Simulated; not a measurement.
# Br (diamond type): how the settings move a relaxation

Question: which choices in the input matter for Br (diamond type)?

Method: reference: DFT, PBEsol, PAW with the program's default frozen-core files, scalar-relativistic.

1 further run of the same task is left out (it didn't finish). Runs told in other sessions of the task aren't counted.

**1. The system as given**

It takes space group Fd-3m (No. 227, cubic). Conventional cell: a = 6.463 Å, b = 6.463 Å, c = 6.463 Å, α = 90.00°, β = 90.00°, γ = 90.00°. Br (site symmetry -43m) is surrounded by 4 Br at 2.80 Å.

As a file:

```xyz
2
Lattice="0.0000 3.2317 3.2317 3.2317 0.0000 3.2317 3.2317 3.2317 0.0000" Properties=species:S:1:pos:R:3 pbc="T T T"
Br   -0.8079   -0.8079   -0.8079
Br    0.8079    0.8079    0.8079
```

**2. The reference run**

input.yaml

```yaml
crystal:
  lattice:
    - [0.0, 3.2316520351, 3.2316520351]
    - [3.2316520351, 0.0, 3.2316520351]
    - [3.2316520351, 3.2316520351, 0.0]
  atoms:
    - { symbol: Br, position: [-0.125, -0.125, -0.125] }
    - { symbol: Br, position: [0.125, 0.125, 0.125] }
kpoints:
  mp_grid: { grid: [11, 11, 11] }
scf:
  occupations: { method: fermi_dirac, width: 0.1 }
hamiltonian:
  xc: pbesol
  pseudopotentials: { kind: paw }
output:
  forces: true
  stress: true
relax:
  f_tol: 0.005
  max_steps: 40
  cell: {}
```

Started as:

```console
dft run input.yaml --threads 1 --pin off --max-ram 2048MiB --backend cpu --events-out ev --progress --plain --runs-dir out
```

Excerpt of the output:

```text
[...]
Basis set: ecut = 420 eV, 1363 PW (Γ), exchange–correlation on 64×64×64 points (8 copies of the dense FFT grid, shifted against one another)
[...]
k-points: 56 of 1331
[...]
SCF iter   1: F=—  HF=-5471.511074 eV  |F-HF|=—  |Δ(HF+E_count)|=         —  Δρ=2.07e-3  dr2=3.41e-3  ethr=1.77e-3  ⟨swp⟩=7.2  Hψ=4414  notcnv=0
preconditioner: auto → LDOS  [metal: Δε(μ)=0.009 eV  Ē_g=11.977 eV  σ=0.100 eV  W_gap=0.02  n_scr=14 (ndim 8)  ℏωp=16.9 eV  f_vac=0.126  D(μ)=3.32/eV (n_scr^D=26)  β→1.0]
SCF iter   2: F=—  HF=-5471.512906 eV  |F-HF|=—  |Δ(HF+E_count)|=   1.83e-3  Δρ=5.64e-4  dr2=2.82e-4  ethr=2.44e-5  ⟨swp⟩=2.1  Hψ=1666  notcnv=0
[...]
relax step   1: F+E_penalty+E_count = -5471.51303003 eV  Δ(F+E_penalty+E_count) = +0.000e0 eV  max|allowed force component| = 5.782e-18 eV/Å  Δτ_max = 0.0000 Å  P = +4.880 GPa  Ω = 67.500 Å³  (6 SCF iters, dr2 threshold 1.00e-7 eV, accepted)
[...]
Basis set: ecut = 420 eV, 1471 PW (Γ), exchange–correlation on 64×64×64 points (8 copies of the dense FFT grid, shifted against one another)
[...]
relax step   2: F+E_penalty+E_count = -5471.67441688 eV  Δ(F+E_penalty+E_count) = -1.614e-1 eV  max|allowed force component| = 3.701e-17 eV/Å  Δτ_max = 0.0000 Å  P = +0.656 GPa  Ω = 77.861 Å³  energy of the carried Pulay correction = -7.855e-4 eV  (4 SCF iters
[...]
relax step   3: F+E_penalty+E_count = -5471.67910959 eV  Δ(F+E_penalty+E_count) = -4.693e-3 eV  max|allowed force component| = 3.065e-17 eV/Å  Δτ_max = 0.0000 Å  P = +0.168 GPa  Ω = 79.761 Å³  energy of the carried Pulay correction = -9.176e-4 eV  (4 SCF iters
[...]
Basis set: ecut = 420 eV, 1591 PW (Γ), exchange–correlation on 64×64×64 points (8 copies of the dense FFT grid, shifted against one another)
[...]
relax step   4: F+E_penalty+E_count = -5471.67943739 eV  Δ(F+E_penalty+E_count) = -3.278e-4 eV  max|allowed force component| = 2.891e-17 eV/Å  Δτ_max = 0.0000 Å  P = +0.006 GPa  Ω = 80.455 Å³  energy of the carried Pulay correction = -9.650e-4 eV  (3 SCF iters
Basis set: ecut = 420 eV, 1591 PW (Γ), exchange–correlation on 72×72×72 points (8 copies of the dense FFT grid, shifted against one another)
[...]
SCF iter   4: F=—  HF=-5471.680298 eV  |F-HF|=—  |Δ(HF+E_count)|=  1.27e-11  Δρ=1.65e-7  dr2=3.40e-11  ethr=3.78e-12  ⟨swp⟩=2.1  Hψ=1015  notcnv=0
SCF iter   5: F=-5471.680298 eV  HF=-5471.680298 eV  |F-HF|=1.82e-12  |Δ(HF+E_count)|=  1.00e-11  Δρ=3.79e-8  dr2=1.95e-12  ethr=1.00e-12  ⟨swp⟩=6.0  Hψ=3019  notcnv=0
[...]
relax step   5: F+E_penalty+E_count = -5471.68029820 eV  Δ(F+E_penalty+E_count) = -8.608e-4 eV  max|allowed force component| = 3.296e-17 eV/Å  Δτ_max = 0.0000 Å  P = +0.013 GPa  Ω = 80.455 Å³  stress off target by 1.35e-2 GPa  SCF on the basis re-selected at t
[...]
SCF converged after 5 iterations
Free energy (F): -5471.680298 eV
[...]
E sigma→0 (E₀):  -5471.610709 eV
[...]
Fermi energy:    0.703522 eV
[...]
  P = ⅓ Tr σ = 0.0135 GPa (0.135 kbar)
--- Relaxed structure (4 steps of the walk, 4 accepted, 1 SCFs on fresh bases) ---
[...]
```

It took 11 s on 1 thread of AMD EPYC 7R43 (Zen 3), shared host; peak memory 0.43 GiB.

**3. Changed: occupations.method tetrahedron_uncorrected, width left out**

Edit input.yaml of step 2 so:

```diff
@@ -11,3 +11,3 @@
 scf:
-  occupations: { method: fermi_dirac, width: 0.1 }
+  occupations: { method: tetrahedron_uncorrected }
 hamiltonian:
```

Started as:

```console
dft run input.yaml --threads 1 --pin off --max-ram 2048MiB --backend cpu --events-out ev --progress --plain --runs-dir out
```

Log:

```text
Warning: relax: with tetrahedron occupations the Hellmann–Feynman forces and the energy need not agree along the walk (scf.occupations.method in the input reference, under Limitations); prefer a smearing scheme for the relaxation and re-run the relaxed geometry with tetrahedron occupations for the final energies/DOS
Engine: dft
Pseudopotentials: kind: paw
Pseudopotential: Br, paw, valence charge 7, recommended cutoff 420 eV (normal)
Functional definition: PBEsol
  exchange = pbesol_x
  correlation = pbesol_c
Crystal: 2 atoms, lattice volume = 67.500 Å³
Basis set: ecut = 420 eV, 1363 PW (Γ), exchange–correlation on 64×64×64 points (8 copies of the dense FFT grid, shifted against one another)
Bands: 11, of which v1, the nominal top of the filled ones, is band 7 counted from 1 (6 counted from 0)
Symmetry: 48 space group operations
Space group: Fd-3m (ITA 227), of the structure as read, at distance tolerance 4.1e-5 Å
k-points: 56 of 1331
Non-local potential: Br, projectors of the file, l = 0: 2, l = 1: 2, l = 2: 2
PAW form: soft (Blöchl's): semilocal exchange-correlation on the pseudo side does not see the compensation charge
PAW frozen core: Br, regenerated for the run's functional, and the local potential with it (the file was generated under x = pbe(κ = 0.804, μ = 0.2195149727645171), c = pbe(β = 0.06672455060314922))
PAW one-centre angular grid: Br, 110 points (default); XC on 64 Gauss nodes
Initial density: superposition of atomic densities (neutral atoms: chi_scale 0, normalization atom), corrected by the library's trained network
Initial wavefunctions: pseudopotential atomic-orbital guess
Functional: x = pbesol(κ = 0.804, μ = 0.12345679012345678), c = pbesol(β = 0.046)
SCF iter   1: F=—  HF=-5471.437842 eV  |F-HF|=—  |Δ(HF+E_count)|=         —  Δρ=2.11e-3  dr2=3.56e-3  ethr=1.77e-3  ⟨swp⟩=7.8  Hψ=4585  notcnv=0
preconditioner: auto → Kerker (q_TF=auto, 2.099 Å⁻¹)  [metal: no gap  n_scr=14 (ndim 8)  ℏωp=16.9 eV  f_vac=0.126]
SCF iter   2: F=—  HF=-5471.438216 eV  |F-HF|=—  |Δ(HF+E_count)|=   3.74e-4  Δρ=1.33e-3  dr2=1.48e-3  ethr=2.54e-5  ⟨swp⟩=2.4  Hψ=1661  notcnv=0  defer=7
SCF iter   3: F=—  HF=-5471.439328 eV  |F-HF|=—  |Δ(HF+E_count)|=   1.11e-3  Δρ=2.74e-4  dr2=1.19e-4  ethr=1.06e-5  ⟨swp⟩=3.0  Hψ=1184  notcnv=0  defer=7
SCF iter   4: F=—  HF=-5471.439515 eV  |F-HF|=—  |Δ(HF+E_count)|=   1.88e-4  Δρ=1.48e-4  dr2=3.46e-5  ethr=8.51e-7  ⟨swp⟩=3.1  Hψ=1184  notcnv=0  defer=7
SCF iter   5: F=—  HF=-5471.439599 eV  |F-HF|=—  |Δ(HF+E_count)|=   8.43e-5  Δρ=2.67e-5  dr2=4.87e-7  ethr=2.47e-7  ⟨swp⟩=3.3  Hψ=1329  notcnv=0  defer=7
SCF iter   6: F=-5471.439602 eV  HF=-5471.439602 eV  |F-HF|=4.69e-8  |Δ(HF+E_count)|=   2.06e-6  Δρ=4.93e-6  dr2=1.34e-8  ethr=7.14e-10  ⟨swp⟩=5.8  Hψ=2597  notcnv=0
SCF 1 converged in 6 iterations: F = -5471.439602 eV  dr2 = 1.34e-8
relax step   1: F+E_penalty+E_count = -5471.43960158 eV  Δ(F+E_penalty+E_count) = +0.000e0 eV  max|allowed force component| = 1.156e-17 eV/Å  Δτ_max = 0.0000 Å  P = +4.744 GPa  Ω = 67.500 Å³  (6 SCF iters, dr2 threshold 1.00e-7 eV, accepted)
Crystal: 2 atoms, lattice volume = 77.861 Å³
Basis set: ecut = 420 eV, 1471 PW (Γ), exchange–correlation on 64×64×64 points (8 copies of the dense FFT grid, shifted against one another)
Initial density: handed on by an earlier stage of this run
Initial wavefunctions: those handed on with the density
iter 1 solved again at ethr=1.70e-5 eV; its pass at ethr=3.10e-3 eV (dr2=2.38e-3 eV) is discarded
SCF iter   1: F=—  HF=-5471.591876 eV  |F-HF|=—  |Δ(HF+E_count)|=         —  Δρ=1.62e-3  dr2=2.14e-3  ethr=1.70e-5  ⟨swp⟩=3.0  Hψ=6006  notcnv=0
preconditioner: auto → none  [metal: no gap  n_scr=14 (ndim 8)  ℏωp=15.7 eV  f_vac=0.163]
SCF iter   2: F=—  HF=-5471.591048 eV  |F-HF|=—  |Δ(HF+E_count)|=   8.28e-4  Δρ=5.47e-4  dr2=1.57e-4  ethr=1.53e-5  ⟨swp⟩=2.8  Hψ=1212  notcnv=0
SCF iter   3: F=—  HF=-5471.591021 eV  |F-HF|=—  |Δ(HF+E_count)|=   2.73e-5  Δρ=1.32e-4  dr2=7.26e-6  ethr=1.12e-6  ⟨swp⟩=3.0  Hψ=1218  notcnv=0
SCF iter   4: F=-5471.591022 eV  HF=-5471.591022 eV  |F-HF|=4.39e-8  |Δ(HF+E_count)|=   1.46e-6  Δρ=6.54e-6  dr2=2.45e-8  ethr=1.43e-9  ⟨swp⟩=4.3  Hψ=3199  notcnv=0
SCF 2 converged in 4 iterations: F = -5471.591022 eV  dr2 = 2.45e-8
relax step   2: F+E_penalty+E_count = -5471.59102247 eV  Δ(F+E_penalty+E_count) = -1.514e-1 eV  max|allowed force component| = 3.701e-17 eV/Å  Δτ_max = 0.0000 Å  P = +0.480 GPa  Ω = 77.861 Å³  energy of the carried Pulay correction = -7.845e-4 eV  (4 SCF iters, dr2 threshold 2.00e-7 eV, accepted)
Crystal: 2 atoms, lattice volume = 79.230 Å³
iter 1 solved again at ethr=4.36e-7 eV; its pass at ethr=3.10e-3 eV (dr2=6.11e-5 eV) is discarded
SCF iter   1: F=—  HF=-5471.593456 eV  |F-HF|=—  |Δ(HF+E_count)|=         —  Δρ=1.55e-4  dr2=2.06e-5  ethr=4.36e-7  ⟨swp⟩=3.7  Hψ=5693  notcnv=0
preconditioner: auto → none  [metal: no gap  n_scr=14 (ndim 8)  ℏωp=15.6 eV  f_vac=0.164]
SCF iter   2: F=—  HF=-5471.593454 eV  |F-HF|=—  |Δ(HF+E_count)|=   2.43e-6  Δρ=4.95e-5  dr2=1.30e-6  ethr=1.47e-7  ⟨swp⟩=2.6  Hψ=1202  notcnv=0
SCF iter   3: F=-5471.593454 eV  HF=-5471.593454 eV  |F-HF|=4.46e-8  |Δ(HF+E_count)|=   6.37e-8  Δρ=1.26e-5  dr2=6.39e-8  ethr=1.43e-9  ⟨swp⟩=5.0  Hψ=2485  notcnv=0
SCF 3 converged in 3 iterations: F = -5471.593454 eV  dr2 = 6.39e-8
relax step   3: F+E_penalty+E_count = -5471.59345377 eV  Δ(F+E_penalty+E_count) = -2.431e-3 eV  max|allowed force component| = 3.585e-17 eV/Å  Δτ_max = 0.0000 Å  P = +0.117 GPa  Ω = 79.230 Å³  energy of the carried Pulay correction = -8.799e-4 eV  (3 SCF iters, dr2 threshold 2.00e-7 eV, accepted)
Crystal: 2 atoms, lattice volume = 79.680 Å³
iter 1 solved again at ethr=2.36e-8 eV; its pass at ethr=3.10e-3 eV (dr2=3.30e-6 eV) is discarded
SCF iter   1: F=—  HF=-5471.593588 eV  |F-HF|=—  |Δ(HF+E_count)|=         —  Δρ=5.61e-5  dr2=2.31e-6  ethr=2.36e-8  ⟨swp⟩=3.9  Hψ=5674  notcnv=0
SCF iter   2: F=—  HF=-5471.593593 eV  |F-HF|=—  |Δ(HF+E_count)|=   4.83e-6  Δρ=2.08e-5  dr2=2.02e-7  ethr=1.65e-8  ⟨swp⟩=2.9  Hψ=1209  notcnv=0
SCF iter   3: F=-5471.593593 eV  HF=-5471.593593 eV  |F-HF|=8.78e-9  |Δ(HF+E_count)|=   3.01e-8  Δρ=4.64e-6  dr2=8.57e-9  ethr=2.44e-10  ⟨swp⟩=5.0  Hψ=2480  notcnv=0
SCF 4 converged in 3 iterations: F = -5471.593593 eV  dr2 = 8.57e-9
relax step   4: F+E_penalty+E_count = -5471.59359273 eV  Δ(F+E_penalty+E_count) = -1.390e-4 eV  max|allowed force component| = 3.238e-17 eV/Å  Δτ_max = 0.0000 Å  P = +0.005 GPa  Ω = 79.680 Å³  energy of the carried Pulay correction = -9.109e-4 eV  (3 SCF iters, dr2 threshold 3.41e-8 eV, accepted)
Basis set: ecut = 420 eV, 1471 PW (Γ), exchange–correlation on 72×72×72 points (8 copies of the dense FFT grid, shifted against one another)
Initial wavefunctions: pseudopotential atomic-orbital guess (no wavefunctions were taken with the density)
iter 1 solved again at ethr=6.78e-8 eV; its pass at ethr=3.10e-3 eV (dr2=9.49e-6 eV) is discarded
SCF iter   1: F=—  HF=-5471.594366 eV  |F-HF|=—  |Δ(HF+E_count)|=         —  Δρ=9.81e-5  dr2=9.66e-7  ethr=6.78e-8  ⟨swp⟩=4.1  Hψ=7246  notcnv=0
SCF iter   2: F=—  HF=-5471.594369 eV  |F-HF|=—  |Δ(HF+E_count)|=   3.34e-6  Δρ=5.05e-5  dr2=2.42e-7  ethr=6.90e-9  ⟨swp⟩=2.8  Hψ=1203  notcnv=0
SCF iter   3: F=—  HF=-5471.594371 eV  |F-HF|=—  |Δ(HF+E_count)|=   1.26e-6  Δρ=1.88e-6  dr2=2.20e-9  ethr=1.73e-9  ⟨swp⟩=2.1  Hψ=1232  notcnv=0
SCF iter   4: F=—  HF=-5471.594371 eV  |F-HF|=—  |Δ(HF+E_count)|=   1.09e-9  Δρ=5.35e-7  dr2=5.20e-11  ethr=1.57e-11  ⟨swp⟩=3.0  Hψ=1365  notcnv=0
SCF iter   5: F=-5471.594371 eV  HF=-5471.594371 eV  |F-HF|=4.55e-12  |Δ(HF+E_count)|=  1.34e-10  Δρ=2.91e-8  dr2=2.90e-13  ethr=1.00e-12  ⟨swp⟩=6.0  Hψ=2902  notcnv=0
SCF 5 converged in 5 iterations: F = -5471.594371 eV  dr2 = 2.90e-13
relax step   5: F+E_penalty+E_count = -5471.59437066 eV  Δ(F+E_penalty+E_count) = -7.779e-4 eV  max|allowed force component| = 4.742e-17 eV/Å  Δτ_max = 0.0000 Å  P = +0.009 GPa  Ω = 79.680 Å³  stress off target by 9.43e-3 GPa  SCF on the basis re-selected at this cell (its energy is not comparable with the rows above)  (5 SCF iters)
basis re-selected at this cell: Δ(F+E_penalty+E_count) = -7.779e-4 eV, ΔP = +0.005 GPa vs the last step (what re-selecting the basis moved, of the pressure what is left beyond the Pulay correction that the steps carried, after the strain that the cell walked since its last selection, with what the two solves' SCF thresholds leave and, on support functions, any second-order correction that the steps lacked; it is no measure of the basis error at this ecutwfc). The dense FFT grid was sized anew with the basis: this SCF ran on 36×36×36 points, the steps before it on 32×32×32, so part of this shift can come from that change (see relax.cell in the input reference). This SCF's stress stands 9.43e-3 GPa from its target on what of the cell is left free (relax.cell.stress_tol is 5.00e-2 GPa) and its largest allowed force component is 4.74e-17 eV/Å (relax.f_tol is 5.00e-3 eV/Å): within both
SCF converged after 5 iterations
Free energy (F): -5471.594371 eV
Harris-Foulkes:  -5471.594371 eV  (|F-HF|=4.55e-12)
Internal energy: -5471.594368 eV  (E = F + TS)
E sigma→0 (E₀):  -5471.594371 eV
Entropy (-TS):   -0.000003 eV (-0.001 meV/atom)
Fermi energy:    0.808784 eV
--- Per-component energies (eV) ---
  E_band       = -69.019810
  E_kinetic    = 262.396317
  E_local      = -541.244344  (includes V_loc(G=0)·N_el)
  E_nonlocal   = 140.961081
  E_hartree    = 147.454661
  E_xc         = -518.457908
  E_vxc        = -201.897739  (∫ρ·V_xc dr)
  E_paw        = -4406.461012  (= ΣΔE_a)
  E_vpaw       = -24.144452  (= ΣTr[D̂ρ^β])
  E_aug_tail   = 0.000000  (compensation charges beyond the density's cutoff)
  E_ewald      = -556.427703
  E_core_change = 0.184541  (= ΣΔE_core)
  E_smearing   = -0.000003  (= −TS)
  E_closure    = -0.000000  (closes the sum)
  Σ components = -5471.594371   (vs F -5471.594371, Δ=0.00e0)
--- Forces (eV/Å), atoms counted from 1 ---
  atom   1  Br     0.00000000     0.00000000    -0.00000000
  atom   2  Br     0.00000000    -0.00000000    -0.00000000
  max |Σ_I F_I| component: 2.78e-17 eV/Å
--- Stress (GPa, compression-positive) ---
        0.009428      -0.000000       0.000000
       -0.000000       0.009428      -0.000000
       -0.000000      -0.000000       0.009428
  P = ⅓ Tr σ = 0.0094 GPa (0.094 kbar)
--- Band table (eV; the first three rows and the last of 56) ---
  k-point 0: bands = ["-14.6151", "-12.2725", "-2.1909", "-2.1909", "-2.1909", "-0.1942", "-0.1942", "-0.1942", "5.8677", "9.6987", "9.6987"]
  k-point 1: bands = ["-14.5854", "-12.3172", "-2.2342", "-2.2342", "-2.2264", "-0.1538", "-0.1343", "-0.1343", "6.0493", "9.5242", "9.5242"]
  k-point 2: bands = ["-14.5000", "-12.4422", "-2.3394", "-2.3394", "-2.3296", "-0.0180", "0.0146", "0.0146", "6.5262", "9.2861", "9.2861"]
  k-point 55: bands = ["-13.6659", "-13.4545", "-3.2260", "-3.0800", "-1.2021", "-0.7840", "1.0165", "1.0968", "7.6032", "7.8419", "10.4993"]
--- Relaxed structure (4 steps of the walk, 4 accepted, 1 SCFs on fresh bases) ---
  F+E_penalty+E_count = -5471.59437066 eV   max|allowed force component| = 4.742e-17 eV/Å   (the final SCF, on the basis selected at the relaxed cell)
  cell:  # Å, volume = 79.6800 Å³
    - [1.426704169210765e-33, 3.415386313502764, 3.415386313502764]
    - [3.415386313502764, -5.375617494704847e-33, 3.415386313502764]
    - [3.415386313502764, 3.415386313502764, 2.114579393651671e-33]
  atoms:
    - { symbol: Br, position: [-0.125, -0.125, -0.125] }
    - { symbol: Br, position: [0.125, 0.125, 0.125] }
```

Run time: 8.8 s. Hardware: 1 thread of AMD EPYC 7R43 (Zen 3), shared host; peak memory 0.41 GiB.

Changing the smearing moves the energy by +8.2 meV/atom (σ→0 values), and the final volume goes from 80.46 to 79.68 Å³. Cost: 21 SCF cycles against 22.

[end of part 1 of 2]
